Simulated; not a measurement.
# GaIr4Ru: from a guess to a relaxed structure, part 2 of 4

Aim: relax a trial structure of GaIr4Ru and see where it ends.

DFT PBE, scalar-relativistic, plane waves, PAW. The steps go on from the part before.

## (3) Coarse relaxation

The input, input.yaml:

```yaml
crystal:
  lattice:
    - [0.0, 3.49855814, 3.49855814]
    - [3.49855814, 0.0, 3.49855814]
    - [3.49855814, 3.49855814, 0.0]
  atoms:
    - { symbol: Ga, position: [0.0, 0.0, 0.0] }
    - { symbol: Ru, position: [0.25, 0.25, 0.25] }
    - { symbol: Ir, position: [0.64405436, 0.64405436, 0.64405436] }
    - { symbol: Ir, position: [0.64405436, 0.64405436, 0.06783691] }
    - { symbol: Ir, position: [0.64405436, 0.06783691, 0.64405436] }
    - { symbol: Ir, position: [0.06783691, 0.64405436, 0.64405436] }
basis:
  ecutwfc: 420
kpoints:
  mp_grid: { grid: [4, 4, 4] }
hamiltonian:
  xc: pbe
scf:
  occupations: { method: gaussian, width: 0.1 }
  lower_state_search: "off"
output:
  forces: true
  stress: true
  eigenvalues: true
relax:
  adjacent_minimum: "off"
  f_tol: 0.04
  max_steps: 70
  cell: { stress_tol: 0.4 }
```

Launch:

```bash
> dft run input.yaml --threads 1 --pin off --max-ram 2560MiB --backend cpu --events-out ev --progress --plain --runs-dir out
```

The program printed:

```text
Warning: RAYON_NUM_THREADS=1 ignored (pool sized by the plan → 1); use --threads N
Engine: dft, x86_64-unknown-linux-gnu
Pseudopotentials: kind: paw
Pseudopotential: Ga, paw, valence charge 13, recommended cutoff 420 eV (normal), Ga.paw
Pseudopotential: Ru, paw, valence charge 16, recommended cutoff 420 eV (normal), Ru.paw
Pseudopotential: Ir, paw, valence charge 17, recommended cutoff 420 eV (normal), Ir.paw
Functional definition: PBE
  parameter kappa = 0.804
  parameter beta = 0.06672455060314922
  exchange = pbe_x(kappa = kappa, mu = beta*pi^2/3)
  correlation = pbe_c(beta = beta)
Crystal: 6 atoms, lattice volume = 85.644 Å³
Basis set: ecut = 420 eV, 1687 PW (Γ), exchange–correlation on 72×72×72 points (8 copies of the dense FFT grid, shifted against one another)
Bands: 59, of which v1, the nominal top of the filled ones, is band 49 counted from 1 (48 counted from 0)
Symmetry: 24 space group operations
Space group: F-43m (ITA 216), of the structure as read, at distance tolerance 4.4e-5 Å
k-points: 8 of 64 (time reversal used)
Non-local potential: Ga, projectors of the file, l = 0: 2, l = 1: 2, l = 2: 3, l = 3: 1
Non-local potential: Ru, projectors of the file, l = 0: 3, l = 1: 2, l = 2: 2, l = 3: 1
Non-local potential: Ir, projectors of the file, l = 0: 3, l = 1: 2, l = 2: 2, l = 3: 1
PAW form: soft (Blöchl's): semilocal exchange-correlation on the pseudo side does not see the compensation charge
PAW one-centre angular grid: Ga, 590 points (default); XC on 64 Gauss nodes
PAW one-centre angular grid: Ru, 590 points (default); XC on 64 Gauss nodes
PAW one-centre angular grid: Ir, 590 points (default); XC on 64 Gauss nodes
Initial density: superposition of atomic densities (neutral atoms: chi_scale 0, normalization atom), corrected by the library's trained network
Initial wavefunctions: pseudopotential atomic-orbital guess
Functional: x = pbe(κ = 0.804, μ = 0.2195149727645171), c = pbe(β = 0.06672455060314922)
SCF iter   1: F=—  HF=-57385.861999 eV  |F-HF|=—  |Δ(HF+E_count)|=         —  Δρ=2.17e-2  dr2=2.80e-1  ethr=1.77e-3  ⟨swp⟩=5.1  Hψ=1656  notcnv=0  defer=2
preconditioner: auto → Resta (q_TF=auto, 2.786 Å⁻¹)  ε∞=10.6  [insulator: Δε(μ)=0.194 eV  Ē_g=9.754 eV  σ=0.100 eV  W_gap=0.59  n_scr=26 (ndim 8)  ℏωp=30.3 eV  f_vac=0.000  D(μ)=4.32/eV (n_scr^D=50)  ε∞_Penn≈10.6]
SCF iter   2: F=—  HF=-57385.817256 eV  |F-HF|=—  |Δ(HF+E_count)|=   4.47e-2  Δρ=1.19e-2  dr2=7.80e-2  ethr=2.89e-4  ⟨swp⟩=1.2  Hψ=546  notcnv=0  defer=15
SCF iter   3: F=—  HF=-57385.799102 eV  |F-HF|=—  |Δ(HF+E_count)|=   1.82e-2  Δρ=2.07e-3  dr2=4.89e-3  ethr=8.04e-5  ⟨swp⟩=2.0  Hψ=651  notcnv=0  defer=15
SCF iter   4: F=—  HF=-57385.796631 eV  |F-HF|=—  |Δ(HF+E_count)|=   2.47e-3  Δρ=9.37e-4  dr2=6.94e-4  ethr=5.04e-6  ⟨swp⟩=2.0  Hψ=652  notcnv=0  defer=15
SCF iter   5: F=—  HF=-57385.796424 eV  |F-HF|=—  |Δ(HF+E_count)|=   2.08e-4  Δρ=2.25e-4  dr2=4.00e-5  ethr=7.16e-7  ⟨swp⟩=2.0  Hψ=648  notcnv=0  defer=15
SCF iter   6: F=—  HF=-57385.796472 eV  |F-HF|=—  |Δ(HF+E_count)|=   4.85e-5  Δρ=5.01e-5  dr2=1.70e-6  ethr=4.12e-8  ⟨swp⟩=2.0  Hψ=732  notcnv=0  defer=15
SCF iter   7: F=-57385.796472 eV  HF=-57385.796472 eV  |F-HF|=7.83e-9  |Δ(HF+E_count)|=   5.69e-8  Δρ=7.93e-6  dr2=3.70e-8  ethr=1.03e-10  ⟨swp⟩=7.8  Hψ=2163  notcnv=0
SCF 1 converged in 7 iterations: F = -57385.796472 eV  dr2 = 3.70e-8
relax step   1: F+E_penalty+E_count = -57385.79647211 eV  Δ(F+E_penalty+E_count) = +0.000e0 eV  max|allowed force component| = 1.866e1 eV/Å  Δτ_max = 0.0000 Å  P = +103.303 GPa  Ω = 85.644 Å³  (7 SCF iters, dr2 threshold 1.00e-7 eV, accepted)
Crystal: 6 atoms, lattice volume = 90.417 Å³
Basis set: ecut = 420 eV, 1807 PW (Γ), exchange–correlation on 72×72×72 points (8 copies of the dense FFT grid, shifted against one another)
Initial density: handed on by an earlier stage of this run
Initial wavefunctions: those handed on with the density
iter 1 solved again at ethr=2.40e-3 eV; its pass at ethr=3.10e-3 eV (dr2=2.33e0 eV) is discarded
SCF iter   1: F=—  HF=-57399.453962 eV  |F-HF|=—  |Δ(HF+E_count)|=         —  Δρ=4.21e-2  dr2=2.32e0  ethr=2.40e-3  ⟨swp⟩=1.0  Hψ=2425  notcnv=0
preconditioner: auto → Kerker (q_TF=auto, 2.760 Å⁻¹)  [metal: Δε(μ)=0.075 eV  Ē_g=8.864 eV  σ=0.100 eV  W_gap=0.40  n_scr=26 (ndim 8)  ℏωp=29.5 eV  f_vac=0.000  D(μ)=5.40/eV (n_scr^D=58)]
SCF iter   2: F=—  HF=-57399.089626 eV  |F-HF|=—  |Δ(HF+E_count)|=   3.64e-1  Δρ=2.31e-2  dr2=8.18e-1  ethr=2.40e-3  ⟨swp⟩=2.0  Hψ=533  notcnv=0
SCF iter   3: F=—  HF=-57398.883710 eV  |F-HF|=—  |Δ(HF+E_count)|=   2.06e-1  Δρ=2.75e-3  dr2=4.48e-3  ethr=8.43e-4  ⟨swp⟩=2.0  Hψ=749  notcnv=0  defer=2
SCF iter   4: F=—  HF=-57398.884320 eV  |F-HF|=—  |Δ(HF+E_count)|=   6.11e-4  Δρ=1.12e-3  dr2=8.56e-4  ethr=4.62e-6  ⟨swp⟩=2.8  Hψ=900  notcnv=0  defer=2
SCF iter   5: F=—  HF=-57398.883358 eV  |F-HF|=—  |Δ(HF+E_count)|=   9.63e-4  Δρ=4.23e-4  dr2=1.77e-4  ethr=8.83e-7  ⟨swp⟩=2.1  Hψ=660  notcnv=0  defer=2
SCF iter   6: F=—  HF=-57398.883332 eV  |F-HF|=—  |Δ(HF+E_count)|=   2.57e-5  Δρ=1.19e-4  dr2=9.91e-6  ethr=1.82e-7  ⟨swp⟩=2.0  Hψ=667  notcnv=0  defer=2
SCF iter   7: F=—  HF=-57398.883332 eV  |F-HF|=—  |Δ(HF+E_count)|=   3.92e-7  Δρ=2.49e-5  dr2=7.13e-7  ethr=1.02e-8  ⟨swp⟩=2.4  Hψ=673  notcnv=0  defer=2
SCF iter   8: F=-57398.883332 eV  HF=-57398.883332 eV  |F-HF|=2.31e-8  |Δ(HF+E_count)|=   9.76e-8  Δρ=4.93e-6  dr2=3.16e-8  ethr=6.19e-10  ⟨swp⟩=6.2  Hψ=1715  notcnv=0
SCF 2 converged in 8 iterations: F = -57398.883332 eV  dr2 = 3.16e-8
relax step   2: F+E_penalty+E_count = -57398.88333174 eV  Δ(F+E_penalty+E_count) = -1.309e1 eV  max|allowed force component| = 1.709e0 eV/Å  Δτ_max = 0.1955 Å  P = +17.233 GPa  Ω = 90.417 Å³  energy of the carried Pulay correction = -2.943e-3 eV  (8 SCF iters, dr2 threshold 6.00e-7 eV, accepted)
Crystal: 6 atoms, lattice volume = 93.071 Å³
Basis set: ecut = 420 eV, 1837 PW (Γ), exchange–correlation on 72×72×72 points (8 copies of the dense FFT grid, shifted against one another)
iter 1 solved again at ethr=5.48e-5 eV; its pass at ethr=3.10e-3 eV (dr2=5.32e-2 eV) is discarded
SCF iter   1: F=—  HF=-57399.215840 eV  |F-HF|=—  |Δ(HF+E_count)|=         —  Δρ=5.07e-3  dr2=5.33e-2  ethr=5.48e-5  ⟨swp⟩=1.2  Hψ=2033  notcnv=0
preconditioner: auto → Kerker (q_TF=auto, 2.747 Å⁻¹)  [metal: Δε(μ)=0.043 eV  Ē_g=8.643 eV  σ=0.100 eV  W_gap=0.24  n_scr=26 (ndim 8)  ℏωp=29.1 eV  f_vac=0.000  D(μ)=6.10/eV (n_scr^D=58)]
SCF iter   2: F=—  HF=-57399.212652 eV  |F-HF|=—  |Δ(HF+E_count)|=   3.19e-3  Δρ=2.54e-3  dr2=1.44e-2  ethr=5.48e-5  ⟨swp⟩=1.0  Hψ=472  notcnv=0
SCF iter   3: F=—  HF=-57399.211266 eV  |F-HF|=—  |Δ(HF+E_count)|=   1.39e-3  Δρ=2.68e-4  dr2=9.61e-5  ethr=1.48e-5  ⟨swp⟩=2.1  Hψ=594  notcnv=0
SCF iter   4: F=—  HF=-57399.211247 eV  |F-HF|=—  |Δ(HF+E_count)|=   1.88e-5  Δρ=5.99e-5  dr2=2.75e-6  ethr=9.91e-8  ⟨swp⟩=2.2  Hψ=807  notcnv=0
SCF iter   5: F=—  HF=-57399.211247 eV  |F-HF|=—  |Δ(HF+E_count)|=   6.16e-8  Δρ=3.69e-5  dr2=1.29e-6  ethr=2.83e-9  ⟨swp⟩=2.0  Hψ=839  notcnv=0
SCF iter   6: F=-57399.211246 eV  HF=-57399.211246 eV  |F-HF|=2.41e-7  |Δ(HF+E_count)|=   6.90e-7  Δρ=1.23e-5  dr2=2.49e-7  ethr=6.19e-10  ⟨swp⟩=3.2  Hψ=1654  notcnv=0
SCF 3 converged in 6 iterations: F = -57399.211246 eV  dr2 = 2.49e-7
relax step   3: F+E_penalty+E_count = -57399.21124599 eV  Δ(F+E_penalty+E_count) = -3.279e-1 eV  max|allowed force component| = 9.961e-1 eV/Å  Δτ_max = 0.0130 Å  P = +7.906 GPa  Ω = 93.071 Å³  energy of the carried Pulay correction = -4.512e-3 eV  (6 SCF iters, dr2 threshold 6.00e-7 eV, accepted)
Crystal: 6 atoms, lattice volume = 95.558 Å³
Basis set: ecut = 420 eV, 1893 PW (Γ), exchange–correlation on 72×72×72 points (8 copies of the dense FFT grid, shifted against one another)
iter 1 solved again at ethr=8.38e-5 eV; its pass at ethr=3.10e-3 eV (dr2=8.13e-2 eV) is discarded
SCF iter   1: F=—  HF=-57399.368675 eV  |F-HF|=—  |Δ(HF+E_count)|=         —  Δρ=6.43e-3  dr2=8.08e-2  ethr=8.38e-5  ⟨swp⟩=1.1  Hψ=2099  notcnv=0
preconditioner: auto → Kerker (q_TF=auto, 2.735 Å⁻¹)  [metal: Δε(μ)=0.054 eV  Ē_g=8.450 eV  σ=0.100 eV  W_gap=0.28  n_scr=26 (ndim 8)  ℏωp=28.7 eV  f_vac=0.000  D(μ)=6.07/eV (n_scr^D=58)]
SCF iter   2: F=—  HF=-57399.361441 eV  |F-HF|=—  |Δ(HF+E_count)|=   7.23e-3  Δρ=3.38e-3  dr2=2.38e-2  ethr=8.32e-5  ⟨swp⟩=1.0  Hψ=472  notcnv=0
SCF iter   3: F=—  HF=-57399.357934 eV  |F-HF|=—  |Δ(HF+E_count)|=   3.51e-3  Δρ=3.58e-4  dr2=1.25e-4  ethr=2.46e-5  ⟨swp⟩=2.0  Hψ=646  notcnv=0
SCF iter   4: F=—  HF=-57399.357880 eV  |F-HF|=—  |Δ(HF+E_count)|=   5.37e-5  Δρ=8.36e-5  dr2=6.23e-6  ethr=1.28e-7  ⟨swp⟩=2.0  Hψ=864  notcnv=0
SCF iter   5: F=—  HF=-57399.357879 eV  |F-HF|=—  |Δ(HF+E_count)|=   7.42e-7  Δρ=2.89e-5  dr2=1.29e-6  ethr=6.43e-9  ⟨swp⟩=2.1  Hψ=698  notcnv=0
SCF iter   6: F=-57399.357879 eV  HF=-57399.357879 eV  |F-HF|=4.02e-7  |Δ(HF+E_count)|=   3.14e-9  Δρ=1.28e-5  dr2=1.09e-7  ethr=6.19e-10  ⟨swp⟩=5.8  Hψ=1895  notcnv=0
SCF 4 converged in 6 iterations: F = -57399.357879 eV  dr2 = 1.09e-7
relax step   4: F+E_penalty+E_count = -57399.35787880 eV  Δ(F+E_penalty+E_count) = -1.466e-1 eV  max|allowed force component| = 4.616e-2 eV/Å  Δτ_max = 0.0261 Å  P = +0.604 GPa  Ω = 95.558 Å³  energy of the carried Pulay correction = -5.940e-3 eV  (6 SCF iters, dr2 threshold 6.00e-7 eV, accepted)
Crystal: 6 atoms, lattice volume = 95.819 Å³
iter 1 solved again at ethr=3.81e-7 eV; its pass at ethr=3.10e-3 eV (dr2=3.69e-4 eV) is discarded
SCF iter   1: F=—  HF=-57399.358424 eV  |F-HF|=—  |Δ(HF+E_count)|=         —  Δρ=4.55e-4  dr2=3.70e-4  ethr=3.81e-7  ⟨swp⟩=2.0  Hψ=1846  notcnv=0
preconditioner: auto → Kerker (q_TF=auto, 2.734 Å⁻¹)  [metal: Δε(μ)=0.061 eV  Ē_g=8.429 eV  σ=0.100 eV  W_gap=0.31  n_scr=26 (ndim 8)  ℏωp=28.6 eV  f_vac=0.000  D(μ)=6.38/eV (n_scr^D=64)]
SCF iter   2: F=—  HF=-57399.358396 eV  |F-HF|=—  |Δ(HF+E_count)|=   2.79e-5  Δρ=2.26e-4  dr2=9.76e-5  ethr=3.81e-7  ⟨swp⟩=1.0  Hψ=472  notcnv=0
SCF iter   3: F=—  HF=-57399.358384 eV  |F-HF|=—  |Δ(HF+E_count)|=   1.17e-5  Δρ=2.46e-5  dr2=6.88e-7  ethr=1.01e-7  ⟨swp⟩=2.0  Hψ=556  notcnv=0
iter 4 did not close the SCF: its close was put off for the readings that it lacked (scf_convergence_deferred on its scf_iter line)
SCF iter   4: F=-57399.358385 eV  HF=-57399.358385 eV  |F-HF|=3.05e-8  |Δ(HF+E_count)|=   1.20e-7  Δρ=5.59e-6  dr2=3.17e-8  ethr=7.10e-10  ⟨swp⟩=2.0  Hψ=853  notcnv=0
iter 5 did not close the SCF: its close was put off for the readings that it lacked (scf_convergence_deferred on its scf_iter line)
SCF iter   5: F=-57399.358385 eV  HF=-57399.358385 eV  |F-HF|=3.31e-8  |Δ(HF+E_count)|=   5.07e-9  Δρ=3.59e-6  dr2=1.09e-8  ethr=3.27e-11  ⟨swp⟩=3.0  Hψ=843  notcnv=0
SCF iter   6: F=-57399.358385 eV  HF=-57399.358385 eV  |F-HF|=3.78e-10  |Δ(HF+E_count)|=   1.18e-8  Δρ=9.97e-7  dr2=8.84e-10  ethr=1.12e-11  ⟨swp⟩=1.9  Hψ=1407  notcnv=0
SCF 5 converged in 6 iterations: F = -57399.358385 eV  dr2 = 8.84e-10
relax step   5: F+E_penalty+E_count = -57399.35838460 eV  Δ(F+E_penalty+E_count) = -5.058e-4 eV  max|allowed force component| = 3.894e-3 eV/Å  Δτ_max = 0.0014 Å  P = -0.055 GPa  Ω = 95.819 Å³  energy of the carried Pulay correction = -6.088e-3 eV  (6 SCF iters, dr2 threshold 6.00e-7 eV, accepted)
Initial wavefunctions: pseudopotential atomic-orbital guess (no wavefunctions were taken with the density)
iter 1 solved again at ethr=2.27e-7 eV; its pass at ethr=3.10e-3 eV (dr2=2.21e-4 eV) is discarded
SCF iter   1: F=—  HF=-57399.361195 eV  |F-HF|=—  |Δ(HF+E_count)|=         —  Δρ=8.47e-4  dr2=2.29e-5  ethr=2.27e-7  ⟨swp⟩=3.0  Hψ=2576  notcnv=0
preconditioner: auto → Kerker (q_TF=auto, 2.734 Å⁻¹)  [metal: Δε(μ)=0.062 eV  Ē_g=8.430 eV  σ=0.100 eV  W_gap=0.31  n_scr=26 (ndim 8)  ℏωp=28.6 eV  f_vac=0.000  D(μ)=6.40/eV (n_scr^D=64)]
SCF iter   2: F=—  HF=-57399.362384 eV  |F-HF|=—  |Δ(HF+E_count)|=   1.19e-3  Δρ=4.36e-4  dr2=7.71e-6  ethr=2.36e-8  ⟨swp⟩=2.0  Hψ=512  notcnv=0
SCF iter   3: F=—  HF=-57399.362767 eV  |F-HF|=—  |Δ(HF+E_count)|=   3.83e-4  Δρ=6.01e-5  dr2=1.39e-7  ethr=7.94e-9  ⟨swp⟩=2.0  Hψ=540  notcnv=0
SCF iter   4: F=—  HF=-57399.362774 eV  |F-HF|=—  |Δ(HF+E_count)|=   6.94e-6  Δρ=1.23e-5  dr2=5.32e-8  ethr=1.43e-10  ⟨swp⟩=2.1  Hψ=847  notcnv=0
iter 5 did not close the SCF: its close was put off for the readings that it lacked (scf_convergence_deferred on its scf_iter line)
SCF iter   5: F=-57399.362774 eV  HF=-57399.362774 eV  |F-HF|=1.62e-9  |Δ(HF+E_count)|=   1.89e-7  Δρ=1.58e-6  dr2=3.10e-9  ethr=5.48e-11  ⟨swp⟩=2.4  Hψ=658  notcnv=0
SCF iter   6: F=-57399.362774 eV  HF=-57399.362774 eV  |F-HF|=3.20e-10  |Δ(HF+E_count)|=  4.80e-10  Δρ=4.39e-7  dr2=3.19e-10  ethr=3.20e-12  ⟨swp⟩=2.5  Hψ=1540  notcnv=0
SCF 6 converged in 6 iterations: F = -57399.362774 eV  dr2 = 3.19e-10
relax step   6: F+E_penalty+E_count = -57399.36277437 eV  Δ(F+E_penalty+E_count) = -4.390e-3 eV  max|allowed force component| = 3.839e-3 eV/Å  Δτ_max = 0.0000 Å  P = -0.079 GPa  Ω = 95.819 Å³  stress off target by 7.93e-2 GPa  SCF on the basis re-selected at this cell (its energy is not comparable with the rows above)  (6 SCF iters)
basis re-selected at this cell: Δ(F+E_penalty+E_count) = -4.390e-3 eV, ΔP = -0.025 GPa vs the last step (what re-selecting the basis moved, of the pressure what is left beyond the Pulay correction that the steps carried, after the strain that the cell walked since its last selection, with what the two solves' SCF thresholds leave and, on support functions, any second-order correction that the steps lacked; it is no measure of the basis error at this ecutwfc). This SCF's stress stands 7.93e-2 GPa from its target on what of the cell is left free (relax.cell.stress_tol is 4.00e-1 GPa) and its largest allowed force component is 3.84e-3 eV/Å (relax.f_tol is 4.00e-2 eV/Å): within both
SCF converged after 6 iterations
Free energy (F): -57399.362774 eV
Harris-Foulkes:  -57399.362774 eV  (|F-HF|=3.20e-10)
Internal energy: -57399.330778 eV  (E = F + TS)
E sigma→0 (E₀):  -57399.346776 eV
Entropy (-TS):   -0.031996 eV (-5.333 meV/atom)
Fermi energy:    20.098012 eV
--- Per-component energies (eV) ---
  E_band       = -696.042095
  E_kinetic    = 3119.551139
  E_local      = -8445.202108  (includes V_loc(G=0)·N_el)
  E_nonlocal   = 1068.110816
  E_hartree    = 3312.122120
  E_xc         = -1325.801775
  E_vxc        = -1490.035362  (∫ρ·V_xc dr)
  E_paw        = -42350.826565  (= ΣΔE_a)
  E_vpaw       = -1572.710707  (= ΣTr[D̂ρ^β])
  E_aug_tail   = -0.000047  (compensation charges beyond the density's cutoff)
  E_ewald      = -12777.284358
  E_smearing   = -0.031996  (= −TS)
  E_closure    = 0.000000  (closes the sum)
  Σ components = -57399.362774   (vs F -57399.362774, Δ=0.00e0)
--- Forces (eV/Å), atoms counted from 1 ---
  atom   1  Ga     0.00000000     0.00000000     0.00000000
  atom   2  Ru     0.00000000     0.00000000    -0.00000000
  atom   3  Ir    -0.00383867    -0.00383867    -0.00383867
  atom   4  Ir     0.00383867     0.00383867    -0.00383867
  atom   5  Ir     0.00383867    -0.00383867     0.00383867
  atom   6  Ir    -0.00383867     0.00383867     0.00383867
  max |Σ_I F_I| component: 4.47e-17 eV/Å
--- Stress (GPa, compression-positive) ---
       -0.079347       0.000000       0.000000
        0.000000      -0.079347      -0.000000
        0.000000      -0.000000      -0.079347
  P = ⅓ Tr σ = -0.0793 GPa (-0.793 kbar)
--- Band table (eV; the first three rows and the last of 8) ---
  k-point 0: bands = ["-72.3709", "-72.2760", "-72.2760", "-72.2760", "-52.4666", "-30.2743", "-29.5336", "-29.5336", "-29.5336", "-29.2294", "-29.2294", "-28.9158", "-28.9158", "-28.9158", "-28.8313", "-28.8313", "-28.8313", "-22.4481", "-22.4481", "-22.4481", "4.8016", "4.8016", "4.8016", "4.8028", "4.8028", "9.6100", "11.6426", "13.4175", "13.4175", "13.4175", "14.7293", "14.7293", "14.7293", "14.9417", "14.9417", "17.9162", "17.9162", "17.9162", "17.9597", "17.9597", "19.0994", "19.4171", "19.4171", "19.4171", "19.5333", "19.5333", "19.5333", "19.9904", "19.9904", "22.0701", "22.0701", "22.0701", "22.0843", "22.6297", "22.6297", "22.6297", "25.9038", "25.9038", "25.9038"]
  k-point 1: bands = ["-72.3610", "-72.2860", "-72.2760", "-72.2760", "-52.4666", "-30.1757", "-29.5303", "-29.4944", "-29.4944", "-29.2020", "-29.2020", "-29.0312", "-28.9496", "-28.9496", "-28.8684", "-28.8684", "-28.8313", "-22.4487", "-22.4479", "-22.4479", "4.7996", "4.7996", "4.8000", "4.8037", "4.8037", "10.2739", "12.0363", "13.5539", "13.7908", "13.7908", "14.3514", "15.0176", "15.0176", "15.3859", "15.3859", "17.0651", "17.3754", "17.3754", "17.6607", "17.6607", "18.0615", "18.9889", "18.9889", "19.3532", "19.4672", "19.4672", "19.7392", "20.2638", "20.2638", "20.5656", "20.6958", "20.6958", "22.4385", "22.6293", "22.7240", "22.7240", "25.1953", "25.1953", "26.2518"]
  k-point 2: bands = ["-72.3473", "-72.2999", "-72.2760", "-72.2760", "-52.4666", "-30.0539", "-29.5220", "-29.4545", "-29.4545", "-29.1746", "-29.1094", "-29.1094", "-29.0717", "-29.0717", "-28.8829", "-28.8829", "-28.8313", "-22.4494", "-22.4478", "-22.4478", "4.7980", "4.7990", "4.7990", "4.8031", "4.8031", "11.3577", "12.1535", "13.8335", "14.1775", "14.1775", "14.3961", "15.5985", "15.5985", "16.0284", "16.2964", "16.4124", "16.4124", "16.6136", "16.6136", "16.8048", "16.8048", "18.7259", "18.7259", "19.1105", "19.2909", "19.5237", "19.5237", "19.6850", "19.6850", "20.0379", "20.0379", "20.6793", "22.3033", "22.3033", "22.6288", "23.2151", "25.9485", "25.9485", "27.1052"]
  k-point 7: bands = ["-72.3245", "-72.3227", "-72.2761", "-72.2761", "-52.4666", "-29.8144", "-29.8026", "-29.3560", "-29.3541", "-29.1814", "-29.1750", "-29.0995", "-29.0968", "-28.9581", "-28.9559", "-28.9199", "-28.9197", "-22.4489", "-22.4481", "-22.4480", "4.7956", "4.8000", "4.8005", "4.8009", "4.8025", "12.5322", "13.0076", "13.0969", "14.5775", "14.8202", "15.0096", "15.2359", "15.2528", "15.4148", "15.5243", "15.9798", "16.4940", "16.6881", "16.6903", "16.8946", "17.6998", "17.7142", "18.0522", "18.0564", "18.1433", "19.4041", "19.8488", "19.9442", "20.2025", "20.2574", "20.4344", "20.4789", "20.5847", "20.8923", "23.7532", "24.3640", "24.4991", "26.6302", "27.7865"]
--- Relaxed structure (5 steps of the walk, 5 accepted, 1 SCFs on fresh bases) ---
  F+E_penalty+E_count = -57399.36277437 eV   max|allowed force component| = 3.839e-3 eV/Å   (the final SCF, on the basis selected at the relaxed cell)
  cell:  # Å, volume = 95.8193 Å³
    - [-1.4687397962433404e-33, 3.6319591615405704, 3.6319591615405704]
    - [3.6319591615405704, 4.07709744353246e-34, 3.6319591615405704]
    - [3.6319591615405704, 3.6319591615405704, -6.177342484036763e-34]
  atoms:
    - { symbol: Ga, position: [4.764208169770469e-17, 4.9129600332433e-17, 5.0451839118858183e-17] }
    - { symbol: Ru, position: [0.2500000000000001, 0.2500000000000001, 0.2500000000000001] }
    - { symbol: Ir, position: [0.6248074409345726, 0.6248074409345726, 0.6248074409345726] }
    - { symbol: Ir, position: [0.6248074409345726, 0.6248074409345726, 0.12557767719628243] }
    - { symbol: Ir, position: [0.6248074409345726, 0.12557767719628243, 0.6248074409345727] }
    - { symbol: Ir, position: [0.12557767719628243, 0.6248074409345726, 0.6248074409345727] }
```

Wall time 12 s (1 thread of Intel Xeon 6975P-C (Granite Rapids), shared host); peak memory 0.41 GiB.

Relaxation path:

```
step  E - E(step 1) (eV/cell)  largest force component (eV/Å)  pressure (GPa)  volume (Å³)
   1                   0.0000                         18.6568          103.30        85.64
   2                 -13.0869                          1.7094           17.23        90.42
   3                 -13.4148                          0.9961            7.91        93.07
   4                 -13.5614                          0.0462            0.60        95.56
   5                 -13.5619                          0.0039           -0.05        95.82
   6                 -13.5663                          0.0038           -0.08        95.82
```

Step 1 is the start. Step 6 repeats the geometry before it on a plane-wave basis chosen anew for that cell, so its energy need not be comparable with the rows above.

Lengths and angles in the start's conventional setting:

|  | before | after | change |
| --- | --- | --- | --- |
| a (Å) | 6.997 | 7.264 | +3.8 % |
| b (Å) | 6.997 | 7.264 | +3.8 % |
| c (Å) | 6.997 | 7.264 | +3.8 % |
| volume (Å³/atom) | 14.27 | 15.97 | +11.9 % |
| shortest distance (Å) | 2.097 | 2.564 | +22.3 % |
| space group (0.01 Å) | F-43m | F-43m | same |

The run keeps the 24 symmetry operations of the start, so it could not have lowered the symmetry.

[end of part 2 of 4]
